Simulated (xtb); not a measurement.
# [C2H10NSi2]+ (SMILES [SiH3][NH+]1CC[SiH2]1) at GFN1-xTB

Aim: the energy change on altering one bond length of [C2H10NSi2]+ at GFN1-xTB, from 2 runs. 

The calculation is run with xtb 6.7.1.

1 further run of the same task is left out (set aside as unsound or not needed).

### Step 1. Starting point

[C2H10NSi2]+ has 15 atoms, charge +1, and is taken as a singlet. As SMILES, `[SiH3][NH+]1CC[SiH2]1`. The shape is that of a GFN2-xTB optimisation.

Bond lengths: Si1–N2 1.847 Å, N2–C3 1.495 Å, C3–C4 1.535 Å, N2–Si5 1.915 Å, C4–Si5 1.902 Å, Si1–H6 1.455 Å, Si1–H7 1.456 Å, Si1–H8 1.456 Å, N2–H9 1.017 Å, C3–H10 1.089 Å, C3–H11 1.088 Å, C4–H12 1.089 Å, C4–H13 1.087 Å, Si5–H14 1.454 Å, Si5–H15 1.454 Å. Some angles: Si1–N2–C3 116.1°, Si1–N2–Si5 123.8°, C3–N2–Si5 91.8°, N2–C3–C4 101.1°, C3–C4–Si5 91.0°, N2–Si5–C4 75.6°, Si1–N2–H9 107.0°, C3–N2–H9 108.6°, Si5–N2–H9 108.4°, N2–Si1–H6 101.6°.

### Step 2. Energy and forces at GFN1-xTB

xcontrol

```
$chrg 1
$spin 0
$end
```

mol.xyz

```xyz
15
C2H10NSi2
Si    -0.69442    -1.90489     0.63176
N     -0.53660    -0.26678    -0.20623
C      0.76305    -0.00318    -0.89664
C      1.04990     1.43553    -0.44533
Si    -0.44774     1.40273     0.72680
H     -2.02908    -1.81332     1.20342
H     -0.52443    -2.86103    -0.45328
H      0.40288    -1.86138     1.58803
H     -1.28490    -0.21101    -0.89224
H      1.51731    -0.70099    -0.53724
H      0.67497    -0.11922    -1.97501
H      0.98490     2.15241    -1.26204
H      2.02988     1.55949     0.00850
H     -0.24047     1.07165     2.12697
H     -1.66522     2.11998     0.38254
```

Launch:

```console
xtb mol.xyz --input xcontrol --json --gfn 1 --grad > mol.out 2> xtb.err
```

Log:

```text
* xtb version 6.7.1
[...]
          :  # basis functions                  52          :
[...]
          :  # electrons                        30          :
[...]
          :  Hamiltonian                  GFN1-xTB          :
[...]
          :  net charge                          1          :
          :  unpaired electrons                  0          :
[...]
   *** convergence criteria satisfied after 11 iterations ***
[...]
         ::                     SUMMARY                     ::
         :::::::::::::::::::::::::::::::::::::::::::::::::::::
         :: total energy             -16.124194124198 Eh    ::
         :: gradient norm              0.030718098401 Eh/a0 ::
         :: HOMO-LUMO gap              5.201479674156 eV    ::
         ::.................................................::
         :: SCC energy               -16.290589846588 Eh    ::
         :: -> electrostatic           0.095525497356 Eh    ::
         :: repulsion energy           0.172708784473 Eh    ::
         :: dispersion energy         -0.006313062083 Eh    ::
         :: halogen bond corr.         0.000000000000 Eh    ::
         :: add. restraining           0.000000000000 Eh    ::
         :: total charge               1.000000000000 e     ::
         :::::::::::::::::::::::::::::::::::::::::::::::::::::
[...]
        15        2.0000           -0.6050473             -16.4642 (HOMO)
        16                         -0.4138964             -11.2627 (LUMO)
[...]
     #   Z sym  total        # sym  WBO       # sym  WBO       # sym  WBO
 ---------------------------------------------------------------------------
     1  14 Si   3.820 --     7 H    0.925     8 H    0.922     6 H    0.921
                             2 N    0.858
     2   7 N    3.434 --     3 C    0.882     9 H    0.874     1 Si   0.858
                             5 Si   0.745
     3   6 C    3.934 --    11 H    0.977    10 H    0.967     4 C    0.967
                             2 N    0.882
     4   6 C    3.962 --     5 Si   1.039     3 C    0.967    13 H    0.933
                            12 H    0.927
     5  14 Si   3.887 --     4 C    1.039    15 H    0.909    14 H    0.905
                             2 N    0.745
     6   1 H    0.991 --     1 Si   0.921
     7   1 H    0.992 --     1 Si   0.925
     8   1 H    0.990 --     1 Si   0.922
[...]
          | TOTAL ENERGY              -16.124194124198 Eh   |
          | GRADIENT NORM               0.030718098401 Eh/α |
          | HOMO-LUMO GAP               5.201479674156 eV   |
           -------------------------------------------------
[...]
```

Standard error:

```text
normal termination of xtb
```

Wall time 0.064 s (1 thread of Intel Xeon Platinum 8259CL at 2.50GHz (Skylake/Cascade Lake), shared host).

### Step 3. The distorted shape

coord

```
$coord angs
    -0.0856540    -2.2635300     0.8038970  Si
     0.0721660    -0.6254200    -0.0340930  N
     1.3718160    -0.3618200    -0.7245030  C
     1.6586660     1.0768900    -0.2731930  C
     0.1610260     1.0440900     0.8989370  Si
    -1.4203140    -2.1719600     1.3755570  H
     0.0843360    -3.2196700    -0.2811430  H
     1.0116460    -2.2200200     1.7601670  H
    -0.6761340    -0.5696500    -0.7201030  H
     2.1260760    -1.0596300    -0.3651030  H
     1.2837360    -0.4778600    -1.8028730  H
     1.5936660     1.7937700    -1.0899030  H
     2.6386460     1.2008500     0.1806370  H
     0.3682960     0.7130100     2.2991070  H
    -1.6652200     2.1199800     0.3825400  H
$end
```

Launch:

```console
xtb --chrg 1 --uhf 0 --gfn 1 --grad -- coord > coord.out
```

Log:

```text
* xtb version 6.7.1
[...]
          :  # basis functions                  52          :
[...]
          :  # electrons                        30          :
[...]
          :  Hamiltonian                  GFN1-xTB          :
[...]
          :  net charge                          1          :
          :  unpaired electrons                  0          :
[...]
   *** convergence criteria satisfied after 11 iterations ***
[...]
         ::                     SUMMARY                     ::
         :::::::::::::::::::::::::::::::::::::::::::::::::::::
         :: total energy             -16.056385605528 Eh    ::
         :: gradient norm              0.085354461449 Eh/a0 ::
         :: HOMO-LUMO gap              4.221835765752 eV    ::
         ::.................................................::
         :: SCC energy               -16.213176508252 Eh    ::
         :: -> electrostatic           0.093854819395 Eh    ::
         :: repulsion energy           0.163351776595 Eh    ::
         :: dispersion energy         -0.006560873871 Eh    ::
         :: halogen bond corr.         0.000000000000 Eh    ::
         :: add. restraining           0.000000000000 Eh    ::
         :: total charge               1.000000000000 e     ::
         :::::::::::::::::::::::::::::::::::::::::::::::::::::
[...]
        15        2.0000           -0.5877051             -15.9923 (HOMO)
        16                         -0.4325555             -11.7704 (LUMO)
[...]
     #   Z sym  total        # sym  WBO       # sym  WBO       # sym  WBO
 ---------------------------------------------------------------------------
     1  14 Si   3.823 --     7 H    0.925     8 H    0.922     6 H    0.921
                             2 N    0.859
     2   7 N    3.438 --     3 C    0.885     9 H    0.873     1 Si   0.859
                             5 Si   0.731
     3   6 C    3.936 --    11 H    0.977     4 C    0.969    10 H    0.967
                             2 N    0.885
     4   6 C    3.969 --     5 Si   1.000     3 C    0.969    13 H    0.934
                            12 H    0.931
     5  14 Si   3.732 --     4 C    1.000    14 H    0.876    15 H    0.843
                             2 N    0.731
     6   1 H    0.991 --     1 Si   0.921
     7   1 H    0.992 --     1 Si   0.925
     8   1 H    0.990 --     1 Si   0.922
[...]
          | TOTAL ENERGY              -16.056385605528 Eh   |
          | GRADIENT NORM               0.085354461449 Eh/α |
          | HOMO-LUMO GAP               4.221835765752 eV   |
           -------------------------------------------------
[...]
```

Standard error:

```text
normal termination of xtb
```

Wall time 0.06 s (1 thread of Intel Xeon Platinum 8259CL at 2.50GHz (Skylake/Cascade Lake), shared host).

### Step 4. Outcome

Level: GFN1-xTB.

```
                                                           quantity          value
                                          first shape: total energy   -16.12419 Eh
                                           first shape: HOMO energy      -16.46 eV
                                           first shape: LUMO energy      -11.26 eV
                                         first shape: HOMO–LUMO gap        5.20 eV
                                     first shape: dispersion energy  -16.57 kJ/mol
                              first shape: largest force on an atom     0.968 eV/Å
                                      distorted shape: total energy   -16.05639 Eh
                                       distorted shape: HOMO energy      -15.99 eV
                                       distorted shape: LUMO energy      -11.77 eV
                                     distorted shape: HOMO–LUMO gap        4.22 eV
                                 distorted shape: dispersion energy  -17.23 kJ/mol
                          distorted shape: largest force on an atom     3.148 eV/Å
energy change with the Si5–H15 bond stretched from 1.454 to 2.182 Å       1.845 eV
```

What this shows: With the Si5–H15 bond stretched from 1.454 to 2.182 Å the energy rises by 1.85 eV (178 kJ/mol). The first shape isn't relaxed at this level, so the change isn't measured from a minimum. The largest force (first shape) is 0.97 eV/Å: the shape isn't a stationary point for this species at this level. Mulliken charges (first shape) run from -0.34 on N2 to +0.48 on Si5.
